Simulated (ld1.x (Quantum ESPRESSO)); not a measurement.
**Vanadium: generating and testing a PAW potential**

Task: generate the file, and judge it by its errors in other configurations, its logarithmic derivatives, its ghosts and its cutoff.

Program: ld1.x (Quantum ESPRESSO) 7.5. Reference atom: PBE, scalar-relativistic, spherical and spin-unpolarised. All values are calculated.

### 1 Settings

The settings as typed:

| Quantity | Value |
| --- | --- |
| element | vanadium (V, Z = 23) |
| type | PAW |
| frozen core | [Ne] |
| valence charge | 13 |
| reference configuration | 3s2 3p6 3d3 4s2 4p0 |
| partial waves | 3s (bound): rcut 1.72, rcutus 1.84 bohr; 4s (bound): rcut 1.72, rcutus 1.84 bohr; 3p (bound): rcut 1.92, rcutus 2.12 bohr; 4p (bound, empty): rcut 1.92, rcutus 2.12 bohr; 3d (bound): rcut 2.40, rcutus 3.08 bohr; 3d channel at 0.15 Ry: rcut 2.40, rcutus 3.08 bohr |
| local potential | all-electron potential smoothed inside 2.60 bohr (lloc = -1) |
| core correction | a·sin(br)/r model core inside 1.00 bohr |
| augmentation charge | BESSEL, radius 1.44 bohr |

An earlier all-electron run gives the scale for the radii.

All-electron outer shells of the reference configuration (PBE, scalar-relativistic, ld1.x):

| shell | level (eV) | outermost node (bohr) | outermost maximum (bohr) |
| --- | --- | --- | --- |
| 2s | -602.64 | 0.09 | 0.26 |
| 2p | -503.16 | – | 0.21 |
| 3s | -70.24 | 0.38 | 0.82 |
| 3p | -44.04 | 0.35 | 0.84 |
| 3d | -5.16 | – | 0.90 |
| 4s | -4.70 | 1.17 | 2.76 |
| 4p | -1.44 | 1.30 | 3.63 |

### 2 The generation run

V.in

```
 &input
   title='V', zed=23., rel=1, dft='PBE', iswitch=3,
   config='[Ar] 3d3 4s2 4p0',
   nld=3, rlderiv=3.35, eminld=-7.0, emaxld=5.0, deld=0.02
 /
 &inputp
   pseudotype=3, lpaw=.true., tm=.true., lloc=-1, rcloc=2.60,
   nlcc=.true., rcore=1.00,
   which_augfun='BESSEL', rmatch_augfun=1.44,
   file_pseudopw='V.UPF', file_wfcaegen='ae.wfc', file_wfcncgen='nc.wfc', file_beta='beta', file_chi='chi', file_wfcusgen='us.wfc'
 /
6
3S  1  0   2.00   0.00  1.72  1.84  0.0
4S  2  0   2.00   0.00  1.72  1.84  0.0
3P  2  1   6.00   0.00  1.92  2.12  0.0
4P  3  1   0.00   0.00  1.92  2.12  0.0
3D  3  2   3.00   0.00  2.40  3.08  0.0
3D  3  2   0.00   0.15  2.40  3.08  0.0
 &test
   configts(1)='3s2 3p6 3d3 4s2 4p0'
 /
```

Launch:

```bash
$ ld1.x < V.in > V.out
```

What the program wrote to V.out (without the banner and most projector matrices):

```text
     Program LD1 v.7.5
     --------------------------- All-electron run ----------------------------

     V
     scalar relativistic calculation

     atomic number is 23.00
     dft =PBE   lsd =0 sic =0 latt =0  beta=0.20 tr2=1.0E-14
     Exchange-correlation= PBE
                           (   1   4   3   4   0   0   0)
     mesh =1181 r(mesh) = 100.93793 a.u. xmin = -7.00 dx = 0.01250
     1 Ry =  13.60569312 eV, c = 137.03599908

     n l     nl                  e(Ry)          e(Ha)          e(eV)
     1 0     1S 1( 2.00)      -394.2962      -197.1481     -5364.6728
     2 0     2S 1( 2.00)       -44.2933       -22.1466      -602.6404
     2 1     2P 1( 6.00)       -36.9815       -18.4907      -503.1587
     3 0     3S 1( 2.00)        -5.1622        -2.5811       -70.2352
     3 1     3P 1( 6.00)        -3.2370        -1.6185       -44.0412
     3 2     3D 1( 3.00)        -0.3796        -0.1898        -5.1645
     4 0     4S 1( 2.00)        -0.3456        -0.1728        -4.7020
     4 1     4P 1( 0.00)        -0.1061        -0.0531        -1.4439

     final scf error:  5.3E-15 reached in  29 iterations

     Etot =   -1898.012815 Ry,    -949.006408 Ha,  -25823.779905 eV

     Ekin =    1915.596250 Ry,     957.798125 Ha,   26063.014723 eV
     Encl =   -4517.437358 Ry,   -2258.718679 Ha,  -61462.866400 eV
     Eh   =     794.052679 Ry,     397.026339 Ha,   10803.637071 eV
     Exc  =     -90.224385 Ry,     -45.112193 Ha,   -1227.565299 eV

     normalization and overlap integrals

     s(1S/1S) =  1.000000  <r> =   0.0664  <r2> =    0.0059  r(max) =   0.0435
     s(2S/2S) =  1.000000  <r> =   0.3082  <r2> =    0.1123  r(max) =   0.2565
     s(2P/2P) =  1.000000  <r> =   0.2741  <r2> =    0.0926  r(max) =   0.2074
     s(3S/3S) =  1.000000  <r> =   0.9484  <r2> =    1.0380  r(max) =   0.8204
     s(3P/3P) =  1.000000  <r> =   1.0166  <r2> =    1.2187  r(max) =   0.8411
     s(3D/3D) =  1.000000  <r> =   1.4490  <r2> =    2.8547  r(max) =   0.8954
     s(4S/4S) =  1.000000  <r> =   3.3503  <r2> =   12.9900  r(max) =   2.7580
     s(4P/4P) =  1.000000  <r> =   4.7239  <r2> =   26.4989  r(max) =   3.6310

     ------------------------ End of All-electron run ------------------------

     --------------------- Generating PAW atomic setup --------------------

      Generating local potential from pseudized AE potential:
      Matching radius rcloc =   2.6000

      Local pseudo, rcloc= 2.623 Estimated cut-off energy=     3.47 Ry

      Computing core charge for nlcc:

       r > 1.00 : true rho core
       r < 1.00 : rho core = a sin(br)/r    a=   0.10  b=   2.89

      Integrated core pseudo-charge :   0.04
      Wfc-us  3S rcutus= 1.849  Estimated cut-off energy=    16.46 Ry
      Wfc-us  4S rcutus= 1.849  Estimated cut-off energy=    34.01 Ry
      Wfc-us  3P rcutus= 2.095  Estimated cut-off energy=    19.87 Ry
      Wfc-us  4P rcutus= 2.095  Estimated cut-off energy=    37.74 Ry
      Wfc-us  3D rcutus= 3.048  Estimated cut-off energy=    12.78 Ry
      Wfc-us  3D rcutus= 3.048  Estimated cut-off energy=    23.32 Ry

     Required augmentation: BESSEL   radius:    1.440000
     Suggested rho cutoff for augmentation:  46.71 Ry

     Estimated PAW energy = -213.416550 Ryd

     The PAW screened D coefficients
    -4.46321    -0.66444     0.00000     0.00000     0.00000     0.00000
    -0.66444    -1.06918     0.00000     0.00000     0.00000     0.00000
     0.00000     0.00000    -3.63029    -0.79259     0.00000     0.00000
     0.00000     0.00000    -0.79259    -1.50013     0.00000     0.00000
     0.00000     0.00000     0.00000     0.00000    -0.59542    -0.57303
     0.00000     0.00000     0.00000     0.00000    -0.57303    -3.16591

     The PAW descreened D coefficients (US)
    -2.22175    -0.93420     0.00000     0.00000     0.00000     0.00000
    -0.93420    -1.29733     0.00000     0.00000     0.00000     0.00000
     0.00000     0.00000     0.08957    -1.51557     0.00000     0.00000
     0.00000     0.00000    -1.51557    -2.31611     0.00000     0.00000
     0.00000     0.00000     0.00000     0.00000     4.68950    -1.10218
     0.00000     0.00000     0.00000     0.00000    -1.10218    -9.21442

     ------------------- End of pseudopotential generation -------------------

     [... the all-electron block is printed once more ...]


     Computing logarithmic derivative in   3.34771
     Computing logarithmic derivative in   3.34771
     Computing the partial wave expansion
     R is outside the sphere for l=    0 j= 0.00
     R is outside the sphere for l=    0 j= 0.00
     R is outside the sphere for l=    1 j= 0.00
     R is outside the sphere for l=    1 j= 0.00
     R is outside the sphere for l=    2 j= 0.00
     R is outside the sphere for l=    2 j= 0.00

     ---------------------- Testing the pseudopotential ----------------------

     V
     scalar relativistic calculation

     atomic number is 23.00   valence charge is 13.00
     dft = SLA  PW   PBX  PBC   lsd =0 sic =0 latt =0  beta=0.20 tr2=1.0E-14
     mesh =1181 r(mesh) = 100.93793 xmin = -7.00 dx = 0.01250

     n l     nl             e AE (Ry)        e PS (Ry)    De AE-PS (Ry)
     1 0     3S   1( 2.00)       -5.16220       -5.16217       -0.00003
     2 1     3P   1( 6.00)       -3.23697       -3.23694       -0.00003
     3 2     3D   1( 3.00)       -0.37958       -0.37956       -0.00002
     2 0     4S   1( 2.00)       -0.34559       -0.34558       -0.00000
     3 1     4P   1( 0.00)       -0.10613       -0.10612       -0.00000

     eps = 7.1E-16  iter =  6

     Etot =   -1898.012815 Ry,    -949.006408 Ha,  -25823.779905 eV
     Etotps =  -213.416550 Ry,    -106.708275 Ha,   -2903.680084 eV

     Ekin =     166.295184 Ry,      83.147592 Ha,    2262.561245 eV
     Encl =    -405.944176 Ry,    -202.972088 Ha,   -5523.151881 eV
     Ehrt =     116.456897 Ry,      58.228448 Ha,    1584.476800 eV
     Ecxc =     -90.224455 Ry,     -45.112228 Ha,   -1227.566247 eV
     (Ecc =      -0.017515 Ry,      -0.008757 Ha,      -0.238301 eV)

     ---------------------- End of pseudopotential test ----------------------
```

Wall time 2.9 s (1 thread of AMD EPYC 7R43, shared host). This counts the later configuration tests of the new file too.

All-electron and pseudo partial waves u(r) = r·R(r), from the program's wave files:

```csv
r (bohr),3d AE,3d PS,4s AE,4s PS
0.154,0.1032,0.0007,-0.1277,0.3126
0.308,0.3562,0.0058,-0.0830,0.5615
0.462,0.5832,0.0186,0.1231,0.7003
0.616,0.7300,0.0418,0.2468,0.7118
0.770,0.8003,0.0759,0.2558,0.6095
0.924,0.8136,0.1198,0.1850,0.4304
1.078,0.7916,0.1711,0.0742,0.2210
1.232,0.7501,0.2257,-0.0485,0.0217
1.386,0.6995,0.2791,-0.1668,-0.1432
1.540,0.6459,0.3266,-0.2722,-0.2683
1.694,0.5928,0.3645,-0.3617,-0.3617
1.848,0.5421,0.3898,-0.4346,-0.4346
2.002,0.4947,0.4015,-0.4917,-0.4917
2.156,0.4511,0.4000,-0.5348,-0.5348
2.310,0.4112,0.3870,-0.5655,-0.5655
2.464,0.3749,0.3657,-0.5855,-0.5855
2.618,0.3417,0.3393,-0.5963,-0.5963
2.772,0.3115,0.3112,-0.5993,-0.5993
2.926,0.2839,0.2839,-0.5958,-0.5958
3.080,0.2586,0.2586,-0.5869,-0.5869
3.234,0.2356,0.2356,-0.5736,-0.5736
3.388,0.2145,0.2145,-0.5568,-0.5568
3.542,0.1952,0.1952,-0.5373,-0.5373
3.696,0.1776,0.1776,-0.5159,-0.5159
3.850,0.1615,0.1615,-0.4931,-0.4931
4.004,0.1467,0.1467,-0.4694,-0.4694
```

### 3 Configuration tests

V.test.in

```
 &input
   title='V', zed=23., rel=1, dft='PBE', iswitch=2,
   config='[Ar] 3d3 4s2 4p0'
 /
 &test
   file_pseudo='V.UPF', nconf=8,
   configts(1)='3s2 3p6 3d3 4s2 4p0',
   configts(2)='3s2 3p6 3d3 4s1 4p0',
   configts(3)='3s2 3p6 3d3 4s0 4p0',
   configts(4)='3s2 3p6 3d2 4s0 4p0',
   configts(5)='3s2 3p6 3d2 4s2 4p0',
   configts(6)='3s2 3p5 3d3 4s2 4p0',
   configts(7)='3s2 3p6 3d2 4s2 4p1',
   configts(8)='3s2 3p6 3d3 4s1 4p1'
 /
```

Launch:

```bash
$ ld1.x < V.test.in > V.test.out
```

V.test.out, the pseudopotential blocks:

```text
     ---------------------- Testing the pseudopotential ----------------------

     V
     scalar relativistic calculation

     atomic number is 23.00   valence charge is 13.00
     dft =SLA  PW   PBX  PBC   lsd =0 sic =0 latt =0  beta=0.20 tr2=1.0E-14
     mesh =1181 r(mesh) = 100.93793 xmin = -7.00 dx = 0.01250

     n l     nl             e AE (Ry)        e PS (Ry)    De AE-PS (Ry)
     1 0     3S   1( 2.00)       -5.16220       -5.16217       -0.00003
     2 1     3P   1( 6.00)       -3.23697       -3.23694       -0.00003
     3 2     3D   1( 3.00)       -0.37958       -0.37956       -0.00002
     2 0     4S   1( 2.00)       -0.34559       -0.34558       -0.00000
     3 1     4P   1( 0.00)       -0.10613       -0.10612       -0.00000

     eps = 7.1E-16  iter =  6

     Etot =   -1898.012815 Ry,    -949.006408 Ha,  -25823.779905 eV
     Etotps =  -213.416550 Ry,    -106.708275 Ha,   -2903.680084 eV

     Ekin =     166.295184 Ry,      83.147592 Ha,    2262.561245 eV
     Encl =    -405.944176 Ry,    -202.972088 Ha,   -5523.151881 eV
     Ehrt =     116.456897 Ry,      58.228448 Ha,    1584.476800 eV
     Ecxc =     -90.224455 Ry,     -45.112228 Ha,   -1227.566247 eV
     (Ecc =      -0.017515 Ry,      -0.008757 Ha,      -0.238301 eV)

     ---------------------- End of pseudopotential test ----------------------
```

7 tests gave no usable energy difference (3s2 3p6 3d3 4s1 4p0; 3s2 3p6 3d3 4s0 4p0; 3s2 3p6 3d2 4s0 4p0; 3s2 3p6 3d2 4s2 4p0; others); the test run stopped with "negative rho".

### 4 Logarithmic derivatives

Taken from the files of the generation run. The phase is arctan(r·u′/u) with u = r·R, unwrapped, with energies in Ry. A pole is an energy at which the radial function vanishes at the test radius. The pseudo phase is shifted by a multiple of π to meet the all-electron one at the reference energy. Levels narrower than the energy grid can be missing from the poles. The last column is the largest difference on the grid between −1 and +1 Ry.

```tsv
channel	radius (bohr)	reference (Ry)	poles AE	poles PS	window around the reference with phases within 0.05 rad (Ry)	largest difference near zero (rad)
s	3.35	-0.35	-5.17, 0.57	-5.17, 0.57	the whole range	0.000
p	3.35	-0.11	-3.22, 1.25	-3.22, 1.25	below 3.2	0.000
d	3.35	-0.38	-0.30, 2.46	-0.30, 2.52	below 3.5	0.000
```

Phases (rad) along the scan:

```csv
E (Ry),s AE,s PS,d AE,d PS
-7.00,1.453,1.453,1.458,1.458
-6.48,1.448,1.448,1.454,1.454
-5.96,1.442,1.442,1.449,1.449
-5.44,1.434,1.434,1.443,1.443
-4.92,-1.714,-1.714,1.437,1.436
-4.40,-1.724,-1.724,1.429,1.429
-3.88,-1.736,-1.736,1.420,1.420
-3.36,-1.751,-1.751,1.409,1.408
-2.84,-1.772,-1.772,1.394,1.394
-2.32,-1.802,-1.802,1.376,1.375
-1.80,-1.851,-1.851,1.349,1.349
-1.28,-1.950,-1.950,1.306,1.305
-0.76,-2.292,-2.292,1.196,1.196
-0.24,-4.072,-4.072,-1.693,-1.693
0.28,-4.619,-4.619,-2.025,-2.025
0.80,-4.766,-4.766,-2.828,-2.828
1.32,-4.869,-4.868,-4.262,-4.260
1.84,-5.012,-5.010,-4.576,-4.572
2.36,-5.434,-5.421,-4.696,-4.688
2.88,-7.026,-7.003,-4.776,-4.761
3.40,-7.569,-7.563,-4.864,-4.827
3.92,-7.713,-7.711,-5.029,-4.910
4.44,-7.782,-7.781,-5.837,-5.066
4.96,-7.827,-7.826,-7.416,-5.575
```

### 5 Plane-wave convergence, by spherical Bessel functions

A separate test, outside the generator: the pseudo-atom's Hamiltonian at the reference potential is diagonalised in spherical Bessel functions j_l(qr) that vanish at 20 bohr, with q² up to the cutoff.

All-electron valence levels (Ry): 3s -5.1622, 4s -0.3456, 3p -3.2370, 4p -0.1061, 3d -0.3796. The lowest levels of each channel (Ry) by cutoff; the last column sums, over occupied levels, occupation times the distance from the level at 400 Ry. A positive value at high cutoff is not a bound level.

| cutoff (Ry) | s #1 | s #2 | p #1 | p #2 | d #1 | f #1 | Σ f·Δε (mRy) |
| --- | --- | --- | --- | --- | --- | --- | --- |
| 8 | -5.0876 | -0.2536 | -3.1366 | -0.0561 | -0.3773 | 0.1065 | 942.5 |
| 12 | -5.1508 | -0.2775 | -3.2194 | -0.0628 | -0.3795 | 0.1065 | 264.7 |
| 18 | -5.1616 | -0.3159 | -3.2360 | -0.0721 | -0.3796 | 0.1065 | 66.2 |
| 30 | -5.1620 | -0.3448 | -3.2369 | -0.1047 | -0.3796 | 0.1065 | 2.5 |
| 40 | -5.1622 | -0.3453 | -3.2369 | -0.1055 | -0.3796 | 0.1065 | 0.9 |
| 50 | -5.1622 | -0.3455 | -3.2370 | -0.1060 | -0.3796 | 0.1065 | 0.2 |
| 400 | -5.1622 | -0.3456 | -3.2370 | -0.1061 | -0.3796 | 0.1065 | 0.0 |

The sum stays within 10 mRy from 30 Ry and within 1 mRy from 40 Ry. The sum leaves out empty levels, which can need more. Ghost test: no level below the all-electron spectrum of its channel (s, p, d, f tested).

### 6 What came out

| quantity | value |
| --- | --- |
| cutoffs for 10 and 1 mRy, occupied levels | 30 Ry and 40 Ry |
| bound ghosts | none found |
| configuration tests | no usable energy difference |
| largest phase difference near zero energy, channels read | 0.000 rad |
| lowest eigenvalue of the overlap (Bessel basis) | 0.086 (p) |

What this shows: The test run broke off, so later configurations gave nothing; no test gave an energy difference. It counts as soft on the atom at that tolerance, with 30 Ry needed at the looser tolerance. The slowest occupied level is 4s: taken alone it needs 30 Ry to come within 1 mRy, against 18 Ry for 3s. No bound ghost shows below the valence levels. Near zero energy the phases of the channels with partial waves agree within 0.001 rad. All of this concerns the isolated atom, not yet a solid.
